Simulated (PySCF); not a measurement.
# H5O2PSi: core binding energies at several levels of theory

How much do the core binding energies of H5O2PSi (`O[SiH](O)P`) depend on the level of theory, and what does each level cost?

The runs use PySCF 2.14.0, with density-fitted response routines of our own; the level of theory stands in each step. All values are computed, except where a source is named. Atoms are numbered from 0 throughout.

### Step 1. The starting structure

9 atoms, charge 0, multiplicity 1; geometry from: GFN2-xTB. The atoms were then displaced at random by about 0.01 Å, so the start is not that level's minimum.

Bonds of the start (Å): O0–Si1 1.63, Si1–O2 1.64, Si1–P3 2.27, O0–H4 0.97, Si1–H5 1.46, O2–H6 0.96, P3–H7 1.38, P3–H8 1.36.

### Step 2. Relaxing the molecule at PBE0-D3(BJ)/def2-SVP

Job settings and geometry (Å):

```
{"job": {"xc": "PBE0", "basis": "def2-SVP", "d3": "d3bj", "grid": 1, "shake": 0.01, "kind": "geom"}, "charge": 0, "multiplicity": 1}
O     -0.928940    -1.363720     0.681320
Si    -0.314680    -0.179160    -0.249050
O     -1.433360     1.022640    -0.315830
P      1.559730     0.492060     0.842770
H     -1.899780    -1.448160     0.700260
H     -0.107960    -0.673870    -1.609120
H     -1.168050     1.898410    -0.596680
H      2.197480     0.966500    -0.285520
H      2.153360    -0.731850     0.798130
```

Run with:

```bash
$ OMP_NUM_THREADS=1 python probes_run.py task.json out
```

One launch serves the whole session: the jobs run in the order shown.

The log of the run:

```text
step   0  E = -783.65562629  max force = 0.029032
step   1  E = -783.66021197  max force = 0.005276
step   2  E = -783.66041752  max force = 0.000794
step   3  E = -783.66043777  max force = 0.000355
step   4  E = -783.66046400  max force = 0.000880
step   5  E = -783.66050213  max force = 0.001203
step   6  E = -783.66055174  max force = 0.001473
step   7  E = -783.66061870  max force = 0.001845
step   8  E = -783.66070628  max force = 0.001382
step   9  E = -783.66078944  max force = 0.000762
step  10  E = -783.66083769  max force = 0.000793
step  11  E = -783.66090558  max force = 0.001255
step  12  E = -783.66099192  max force = 0.001438
step  13  E = -783.66109108  max force = 0.001130
step  14  E = -783.66116574  max force = 0.000656
step  15  E = -783.66119332  max force = 0.000878
step  16  E = -783.66121977  max force = 0.001298
step  17  E = -783.66127980  max force = 0.001521
step  18  E = -783.66133599  max force = 0.002409
step  19  E = -783.66142861  max force = 0.001178
step  20  E = -783.66144541  max force = 0.000469
step  21  E = -783.66145021  max force = 0.000257
optimisation converged
```

Wall time 54 s (1 thread of Arm Neoverse V1, shared host); peak memory 0.38 GiB.

Step by step:

```csv
step,energy from step 0 (eV),largest force component (eV/Å)
0,0.0000,1.4929
1,-0.1248,0.2713
2,-0.1304,0.0408
3,-0.1309,0.0183
4,-0.1316,0.0453
5,-0.1327,0.0619
6,-0.1340,0.0757
7,-0.1359,0.0949
8,-0.1382,0.0711
9,-0.1405,0.0392
10,-0.1418,0.0408
11,-0.1437,0.0645
12,-0.1460,0.0739
13,-0.1487,0.0581
14,-0.1507,0.0337
15,-0.1515,0.0451
16,-0.1522,0.0667
17,-0.1538,0.0782
18,-0.1554,0.1239
19,-0.1579,0.0606
20,-0.1583,0.0241
21,-0.1585,0.0132
```

Close pairs (by a distance rule), those that changed most:

```csv
bond,before (Å),after (Å),change (Å)
P3–H8,1.361,1.430,+0.069
P3–H7,1.380,1.430,+0.050
Si1–H5,1.462,1.499,+0.037
O0–Si1,1.627,1.658,+0.031
Si1–P3,2.271,2.240,-0.031
Si1–O2,1.643,1.663,+0.020
O0–H4,0.975,0.962,-0.013
O2–H6,0.957,0.961,+0.004
```

The end geometry stands in the next job.

```csv
at the end point,value
point group (found at 0.08 Å tolerance),C1
"rotational constants (GHz, main isotopes)","6.220, 3.100, 2.302"
dipole moment (D),3.25
```

### Step 3. X-ray photoelectron lines: SCAN, X2C

Job settings and geometry (Å):

```
{"job": {"kind": "xps"}, "charge": 0, "multiplicity": 1}
O     -1.069386    -1.268335     0.651280
Si    -0.231175    -0.097766    -0.171234
O     -1.159223     1.246864    -0.481733
P      1.377538     0.522844     1.258593
H     -1.864739    -1.621410     0.242253
H      0.245720    -0.627801    -1.490058
H     -1.452397     1.371118    -1.388224
H      2.129916     1.170315     0.229194
H      2.083853    -0.711992     1.117142
```

Level: delta-SCF UKS SCAN, pcX-2 on the ionised atom, pcseg-1 elsewhere, spin-free X2C.

The log of the run:

```text
ground state, core basis on atom 0 (O), 120 functions
  cycle   1  E = -785.53124159  |g| = 1.04e+00
  cycle   2  E = -784.98172429  |g| = 1.97e+00
  cycle   3  E = -785.72272517  |g| = 1.26e-01
  cycle   4  E = -785.72544705  |g| = 7.37e-02
  cycle   5  E = -785.72650919  |g| = 2.73e-02
  cycle   6  E = -785.72663913  |g| = 7.26e-03
  cycle   7  E = -785.72665065  |g| = 2.58e-03
  cycle   8  E = -785.72665562  |g| = 3.55e-04
  E(ground) = -785.78457663 Eh
hole in O 1s of atom 0
  cycle   1  E = -765.11784737  |g| = 2.22e+00
  cycle   2  E = -762.95417273  |g| = 2.53e+00
  cycle   3  E = -765.61824757  |g| = 7.34e-01
  cycle   4  E = -765.88237693  |g| = 2.80e-01
  cycle   5  E = -765.91558084  |g| = 1.73e-01
  cycle   6  E = -765.92794928  |g| = 6.47e-02
  cycle   7  E = -765.92978142  |g| = 1.31e-02
  cycle   8  E = -765.92988593  |g| = 3.08e-03
  cycle   9  E = -765.92989202  |g| = 1.30e-03
  cycle  10  E = -765.92989426  |g| = 3.49e-04
  E(ion) = -765.98850310 Eh   <S^2> = 0.7616   hole on atom = 1.000   binding energy = 538.679 eV
ground state, core basis on atom 1 (Si), 131 functions
  cycle   1  E = -785.80271893  |g| = 2.99e-01
  cycle   2  E = -785.80089336  |g| = 1.33e-01
  cycle   3  E = -785.79965707  |g| = 1.51e-01
  cycle   4  E = -785.80389831  |g| = 1.82e-02
  cycle   5  E = -785.80394791  |g| = 4.35e-03
  cycle   6  E = -785.80395353  |g| = 8.50e-04
  cycle   7  E = -785.80395486  |g| = 2.41e-04
  E(ground) = -785.82244805 Eh
hole in Si 1s of atom 1
  cycle   1  E = -716.83850380  |g| = 4.35e+00
  cycle   2  E = -716.62093365  |g| = 2.31e+00
  cycle   3  E = -717.18598691  |g| = 1.07e+00
  cycle   4  E = -717.82289611  |g| = 3.84e-01
  cycle   5  E = -717.87815256  |g| = 1.65e-01
  cycle   6  E = -717.88930969  |g| = 4.70e-02
  cycle   7  E = -717.89038884  |g| = 1.23e-02
  cycle   8  E = -717.89050446  |g| = 4.39e-03
  cycle   9  E = -717.89051096  |g| = 2.61e-03
  cycle  10  E = -717.89051550  |g| = 7.27e-04
  cycle  11  E = -717.89051424  |g| = 1.94e-04
  E(ion) = -717.91676164 Eh   <S^2> = 0.7522   hole on atom = 1.000   binding energy = 1847.808 eV
hole in Si 2p of atom 1
  cycle   1  E = -781.50431559  |g| = 1.24e+00
  cycle   2  E = -781.14885614  |g| = 1.31e+00
  cycle   3  E = -781.72654851  |g| = 4.20e-01
  cycle   4  E = -781.81958903  |g| = 1.39e-01
  cycle   5  E = -781.82456672  |g| = 6.96e-02
  cycle   6  E = -781.82705165  |g| = 1.19e-02
  cycle   7  E = -781.82712926  |g| = 4.21e-03
  cycle   8  E = -781.82713932  |g| = 1.69e-03
  cycle   9  E = -781.82714024  |g| = 7.80e-04
  cycle  10  E = -781.82713957  |g| = 2.48e-04
  E(ion) = -781.85622255 Eh   <S^2> = 0.7525   hole on atom = 1.003   binding energy = 107.926 eV
  2p3/2 = 107.739 eV   2p1/2 = 108.364 eV
ground state, core basis on atom 3 (P), 131 functions
  cycle   1  E = -785.80583259  |g| = 3.41e-01
  cycle   2  E = -785.80554232  |g| = 5.53e-02
  cycle   3  E = -785.80483695  |g| = 7.90e-02
  cycle   4  E = -785.80643891  |g| = 8.29e-03
  cycle   5  E = -785.80645633  |g| = 3.69e-03
  cycle   6  E = -785.80645642  |g| = 2.01e-04
  E(ground) = -785.83722445 Eh
hole in P 1s of atom 3
  cycle   1  E = -705.65412989  |g| = 4.72e+00
  cycle   2  E = -705.78983273  |g| = 2.17e+00
  cycle   3  E = -706.32475437  |g| = 8.98e-01
  cycle   4  E = -706.74769939  |g| = 3.31e-01
  cycle   5  E = -706.79043402  |g| = 1.46e-01
  cycle   6  E = -706.79856166  |g| = 4.14e-02
  cycle   7  E = -706.79921937  |g| = 1.43e-02
  cycle   8  E = -706.79930206  |g| = 6.36e-03
  cycle   9  E = -706.79931466  |g| = 3.05e-03
  cycle  10  E = -706.79931876  |g| = 3.75e-04
  E(ion) = -706.83025719 Eh   <S^2> = 0.7519   hole on atom = 1.000   binding energy = 2149.889 eV
hole in P 2p of atom 3
  cycle   1  E = -780.39122968  |g| = 1.38e+00
  cycle   2  E = -780.33562302  |g| = 1.13e+00
  cycle   3  E = -780.74114604  |g| = 2.48e-01
  cycle   4  E = -780.77028176  |g| = 1.25e-01
  cycle   5  E = -780.77502584  |g| = 5.55e-02
  cycle   6  E = -780.77631639  |g| = 1.57e-02
  cycle   7  E = -780.77642277  |g| = 6.41e-03
  cycle   8  E = -780.77643909  |g| = 3.35e-03
  cycle   9  E = -780.77644334  |g| = 7.88e-04
  cycle  10  E = -780.77644460  |g| = 2.48e-04
  E(ion) = -780.81772364 Eh   <S^2> = 0.7536   hole on atom = 1.002   binding energy = 136.588 eV
  2p3/2 = 136.353 eV   2p1/2 = 137.244 eV
```

It took 18 s on 1 thread of Arm Neoverse V1, shared host; peak memory 0.41 GiB.

The holes in one table. −ε is the ground-state orbital energy:

```csv
hole,stands for,environment,ΔSCF (eV; 2p as the shell's mean),−ε (eV),⟨S²⟩
O1s on O0,"O0, O2","oxygen bonded to Si, H",538.68,516.8,0.762
Si1s on Si1,Si1,"silicon bonded to 2 O, P, H",1847.81,1794.4,0.752
Si2p on Si1,Si1,"silicon bonded to 2 O, P, H",107.95,97.1,0.753
P1s on P3,P3,"phosphorus bonded to Si, 2 H",2149.89,2092.5,0.752
P2p on P3,P3,"phosphorus bonded to Si, 2 H",136.65,125.5,0.754
```

Each hole run stands for the others of its class of like atoms.

With the spin-orbit splitting: Si1 2p3/2 107.74, 2p1/2 108.36 eV; P3 2p3/2 136.35, 2p1/2 137.24 eV. The table gives each 2p level as the mean over the whole 2p shell (two parts 2p3/2, one part 2p1/2), which differs a little from the single hole in the log.

### Step 4. X-ray photoelectron lines: B3LYP, X2C

Same as in step 3 but for these lines:

```diff
@@ -1,2 +1,2 @@
-{"job": {"kind": "xps"}, "charge": 0, "multiplicity": 1}
+{"job": {"kind": "xps", "xc": "B3LYP"}, "charge": 0, "multiplicity": 1}
 O     -1.069386    -1.268335     0.651280
```

With the program's defaults for keys left out, this is: delta-SCF UKS B3LYP, pcX-2 on the ionised atom, pcseg-1 elsewhere, spin-free X2C.

The log of the run:

```text
ground state, core basis on atom 0 (O), 120 functions
  cycle   1  E = -785.63014382  |g| = 1.03e+00
  cycle   2  E = -785.23640280  |g| = 1.76e+00
  cycle   3  E = -785.81631054  |g| = 7.78e-02
  cycle   4  E = -785.81741321  |g| = 4.37e-02
  cycle   5  E = -785.81778762  |g| = 1.56e-02
  cycle   6  E = -785.81783047  |g| = 3.19e-03
  cycle   7  E = -785.81783346  |g| = 6.02e-04
  cycle   8  E = -785.81783260  |g| = 1.10e-04
  E(ground) = -785.81774587 Eh
hole in O 1s of atom 0
  cycle   1  E = -765.22296096  |g| = 2.23e+00
  cycle   2  E = -764.26274541  |g| = 2.33e+00
  cycle   3  E = -765.90828471  |g| = 4.80e-01
  cycle   4  E = -766.00180213  |g| = 2.18e-01
  cycle   5  E = -766.02525711  |g| = 9.90e-02
  cycle   6  E = -766.02866166  |g| = 3.26e-02
  cycle   7  E = -766.02916799  |g| = 5.11e-03
  cycle   8  E = -766.02918518  |g| = 1.65e-03
  cycle   9  E = -766.02918773  |g| = 7.39e-04
  cycle  10  E = -766.02918827  |g| = 1.57e-04
  E(ion) = -766.02907770 Eh   <S^2> = 0.7567   hole on atom = 1.000   binding energy = 538.477 eV
ground state, core basis on atom 1 (Si), 131 functions
  cycle   1  E = -785.86734566  |g| = 1.73e-01
  cycle   2  E = -785.86716299  |g| = 7.31e-02
  cycle   3  E = -785.86733023  |g| = 5.98e-02
  cycle   4  E = -785.86796895  |g| = 1.30e-02
  cycle   5  E = -785.86799670  |g| = 1.93e-03
  cycle   6  E = -785.86799878  |g| = 4.20e-04
  E(ground) = -785.86768441 Eh
hole in Si 1s of atom 1
  cycle   1  E = -716.93973962  |g| = 4.39e+00
  cycle   2  E = -717.01735966  |g| = 2.16e+00
  cycle   3  E = -717.58037809  |g| = 8.88e-01
  cycle   4  E = -717.96080366  |g| = 3.39e-01
  cycle   5  E = -718.00454595  |g| = 1.23e-01
  cycle   6  E = -718.01125576  |g| = 1.91e-02
  cycle   7  E = -718.01145588  |g| = 4.11e-03
  cycle   8  E = -718.01146923  |g| = 9.03e-04
  cycle   9  E = -718.01146909  |g| = 4.06e-04
  E(ion) = -718.01116242 Eh   <S^2> = 0.7517   hole on atom = 1.000   binding energy = 1846.470 eV
hole in Si 2p of atom 1
  cycle   1  E = -781.57507458  |g| = 1.23e+00
  cycle   2  E = -781.41262557  |g| = 1.16e+00
  cycle   3  E = -781.84789400  |g| = 3.22e-01
  cycle   4  E = -781.89760799  |g| = 1.09e-01
  cycle   5  E = -781.90094490  |g| = 4.69e-02
  cycle   6  E = -781.90208060  |g| = 4.48e-03
  cycle   7  E = -781.90209349  |g| = 1.06e-03
  cycle   8  E = -781.90209510  |g| = 4.62e-04
  E(ion) = -781.90178075 Eh   <S^2> = 0.7524   hole on atom = 1.002   binding energy = 107.918 eV
  2p3/2 = 107.731 eV   2p1/2 = 108.351 eV
ground state, core basis on atom 3 (P), 131 functions
  cycle   1  E = -785.87987035  |g| = 1.93e-01
  cycle   2  E = -785.87992795  |g| = 4.19e-02
  cycle   3  E = -785.87986829  |g| = 4.03e-02
  cycle   4  E = -785.88016233  |g| = 9.25e-03
  cycle   5  E = -785.88017635  |g| = 1.25e-03
  cycle   6  E = -785.88017445  |g| = 1.29e-04
  E(ground) = -785.88009551 Eh
hole in P 1s of atom 3
  cycle   1  E = -705.79882205  |g| = 4.76e+00
  cycle   2  E = -706.21058554  |g| = 2.05e+00
  cycle   3  E = -706.74678124  |g| = 6.14e-01
  cycle   4  E = -706.91123387  |g| = 2.15e-01
  cycle   5  E = -706.93535836  |g| = 6.34e-02
  cycle   6  E = -706.93672198  |g| = 1.73e-02
  cycle   7  E = -706.93684193  |g| = 3.99e-03
  cycle   8  E = -706.93684898  |g| = 9.96e-04
  cycle   9  E = -706.93684897  |g| = 4.33e-04
  E(ion) = -706.93675696 Eh   <S^2> = 0.7517   hole on atom = 1.000   binding energy = 2148.158 eV
hole in P 2p of atom 3
  cycle   1  E = -780.49031659  |g| = 1.37e+00
  cycle   2  E = -780.52522050  |g| = 1.06e+00
  cycle   3  E = -780.85410760  |g| = 1.47e-01
  cycle   4  E = -780.86444180  |g| = 7.64e-02
  cycle   5  E = -780.86658607  |g| = 2.96e-02
  cycle   6  E = -780.86695851  |g| = 4.03e-03
  cycle   7  E = -780.86696552  |g| = 8.95e-04
  cycle   8  E = -780.86696611  |g| = 7.55e-04
  cycle   9  E = -780.86696578  |g| = 1.21e-04
  E(ion) = -780.86686882 Eh   <S^2> = 0.7523   hole on atom = 1.002   binding energy = 136.417 eV
  2p3/2 = 136.181 eV   2p1/2 = 137.066 eV
```

It took 21 s on 1 thread of Arm Neoverse V1, shared host; peak memory 0.48 GiB.

The holes in one table. −ε is the ground-state orbital energy:

```csv
hole,stands for,environment,ΔSCF (eV; 2p as the shell's mean),−ε (eV),⟨S²⟩
O1s on O0,"O0, O2","oxygen bonded to Si, H",538.48,521.0,0.757
Si1s on Si1,Si1,"silicon bonded to 2 O, P, H",1846.47,1804.0,0.752
Si2p on Si1,Si1,"silicon bonded to 2 O, P, H",107.94,99.7,0.752
P1s on P3,P3,"phosphorus bonded to Si, 2 H",2148.16,2102.0,0.752
P2p on P3,P3,"phosphorus bonded to Si, 2 H",136.48,127.8,0.752
```

Each hole run stands for the others of its class of like atoms.

With the spin-orbit splitting: Si1 2p3/2 107.73, 2p1/2 108.35 eV; P3 2p3/2 136.18, 2p1/2 137.07 eV. The table gives each 2p level as the mean over the whole 2p shell (two parts 2p3/2, one part 2p1/2), which differs a little from the single hole in the log.

### Step 5. X-ray photoelectron lines: PBE0, X2C

Same as in step 4 but for these lines:

```diff
@@ -1,2 +1,2 @@
-{"job": {"kind": "xps", "xc": "B3LYP"}, "charge": 0, "multiplicity": 1}
+{"job": {"kind": "xps", "xc": "PBE0"}, "charge": 0, "multiplicity": 1}
 O     -1.069386    -1.268335     0.651280
```

Level: delta-SCF UKS PBE0, pcX-2 on the ionised atom, pcseg-1 elsewhere, spin-free X2C.

The log of the run:

```text
ground state, core basis on atom 0 (O), 120 functions
  cycle   1  E = -785.19765399  |g| = 9.34e-01
  cycle   2  E = -784.95447068  |g| = 1.47e+00
  cycle   3  E = -785.35507528  |g| = 6.21e-02
  cycle   4  E = -785.35577191  |g| = 3.12e-02
  cycle   5  E = -785.35596116  |g| = 1.18e-02
  cycle   6  E = -785.35598392  |g| = 2.28e-03
  cycle   7  E = -785.35598580  |g| = 4.19e-04
  E(ground) = -785.35597492 Eh
hole in O 1s of atom 0
  cycle   1  E = -764.77659419  |g| = 2.23e+00
  cycle   2  E = -764.61230071  |g| = 1.99e+00
  cycle   3  E = -765.55900572  |g| = 2.96e-01
  cycle   4  E = -765.57438572  |g| = 1.73e-01
  cycle   5  E = -765.58596331  |g| = 2.95e-02
  cycle   6  E = -765.58627750  |g| = 6.26e-03
  cycle   7  E = -765.58630282  |g| = 1.76e-03
  cycle   8  E = -765.58630624  |g| = 5.57e-04
  cycle   9  E = -765.58630480  |g| = 1.82e-04
  E(ion) = -765.58625009 Eh   <S^2> = 0.7578   hole on atom = 1.000   binding energy = 537.962 eV
ground state, core basis on atom 1 (Si), 131 functions
  cycle   1  E = -785.40515244  |g| = 2.16e-01
  cycle   2  E = -785.40481810  |g| = 7.72e-02
  cycle   3  E = -785.40473948  |g| = 7.71e-02
  cycle   4  E = -785.40582601  |g| = 9.51e-03
  cycle   5  E = -785.40584278  |g| = 1.51e-03
  cycle   6  E = -785.40584195  |g| = 3.49e-04
  E(ground) = -785.40562143 Eh
hole in Si 1s of atom 1
  cycle   1  E = -716.50798061  |g| = 4.39e+00
  cycle   2  E = -716.74488421  |g| = 2.00e+00
  cycle   3  E = -717.24734702  |g| = 7.88e-01
  cycle   4  E = -717.54363604  |g| = 2.86e-01
  cycle   5  E = -717.57528465  |g| = 9.59e-02
  cycle   6  E = -717.57936647  |g| = 1.35e-02
  cycle   7  E = -717.57946926  |g| = 2.70e-03
  cycle   8  E = -717.57947484  |g| = 6.46e-04
  cycle   9  E = -717.57947538  |g| = 3.11e-04
  E(ion) = -717.57924551 Eh   <S^2> = 0.7518   hole on atom = 1.000   binding energy = 1845.650 eV
hole in Si 2p of atom 1
  cycle   1  E = -781.12540860  |g| = 1.23e+00
  cycle   2  E = -781.03941189  |g| = 1.07e+00
  cycle   3  E = -781.40719251  |g| = 2.93e-01
  cycle   4  E = -781.44830028  |g| = 9.19e-02
  cycle   5  E = -781.45071842  |g| = 3.87e-02
  cycle   6  E = -781.45148222  |g| = 3.33e-03
  cycle   7  E = -781.45149018  |g| = 9.21e-04
  cycle   8  E = -781.45149054  |g| = 4.25e-04
  E(ion) = -781.45125269 Eh   <S^2> = 0.7530   hole on atom = 1.003   binding energy = 107.604 eV
  2p3/2 = 107.418 eV   2p1/2 = 108.036 eV
ground state, core basis on atom 3 (P), 131 functions
  cycle   1  E = -785.41799365  |g| = 2.42e-01
  cycle   2  E = -785.41804113  |g| = 3.21e-02
  cycle   3  E = -785.41795941  |g| = 3.52e-02
  cycle   4  E = -785.41818623  |g| = 5.97e-03
  cycle   5  E = -785.41819108  |g| = 7.55e-04
  cycle   6  E = -785.41819226  |g| = 8.57e-05
  E(ground) = -785.41822464 Eh
hole in P 1s of atom 3
  cycle   1  E = -705.36309580  |g| = 4.75e+00
  cycle   2  E = -705.88838443  |g| = 1.91e+00
  cycle   3  E = -706.36618772  |g| = 5.24e-01
  cycle   4  E = -706.48436751  |g| = 1.74e-01
  cycle   5  E = -706.50033570  |g| = 4.65e-02
  cycle   6  E = -706.50107151  |g| = 1.25e-02
  cycle   7  E = -706.50113490  |g| = 2.83e-03
  cycle   8  E = -706.50113891  |g| = 6.76e-04
  cycle   9  E = -706.50113931  |g| = 3.90e-04
  E(ion) = -706.50114592 Eh   <S^2> = 0.7518   hole on atom = 1.000   binding energy = 2147.443 eV
hole in P 2p of atom 3
  cycle   1  E = -780.03740059  |g| = 1.36e+00
  cycle   2  E = -780.13038012  |g| = 9.70e-01
  cycle   3  E = -780.40431334  |g| = 1.25e-01
  cycle   4  E = -780.41189265  |g| = 6.30e-02
  cycle   5  E = -780.41340312  |g| = 2.30e-02
  cycle   6  E = -780.41362587  |g| = 3.35e-03
  cycle   7  E = -780.41363053  |g| = 7.79e-04
  cycle   8  E = -780.41363056  |g| = 6.24e-04
  cycle   9  E = -780.41363102  |g| = 1.43e-04
  E(ion) = -780.41363187 Eh   <S^2> = 0.7527   hole on atom = 1.002   binding energy = 136.182 eV
  2p3/2 = 135.945 eV   2p1/2 = 136.826 eV
```

Run time: 19 s. Hardware: 1 thread of Arm Neoverse V1, shared host; peak memory 0.48 GiB.

The holes in one table. −ε is the ground-state orbital energy:

```csv
hole,stands for,environment,ΔSCF (eV; 2p as the shell's mean),−ε (eV),⟨S²⟩
O1s on O0,"O0, O2","oxygen bonded to Si, H",537.96,523.2,0.758
Si1s on Si1,Si1,"silicon bonded to 2 O, P, H",1845.65,1807.8,0.752
Si2p on Si1,Si1,"silicon bonded to 2 O, P, H",107.62,100.5,0.753
P1s on P3,P3,"phosphorus bonded to Si, 2 H",2147.44,2106.2,0.752
P2p on P3,P3,"phosphorus bonded to Si, 2 H",136.24,128.8,0.753
```

Each hole run stands for the others of its class of like atoms.

With the spin-orbit splitting: Si1 2p3/2 107.42, 2p1/2 108.04 eV; P3 2p3/2 135.94, 2p1/2 136.83 eV. The table gives each 2p level as the mean over the whole 2p shell (two parts 2p3/2, one part 2p1/2), which differs a little from the single hole in the log.

(Part 1 of 3 ends here.)
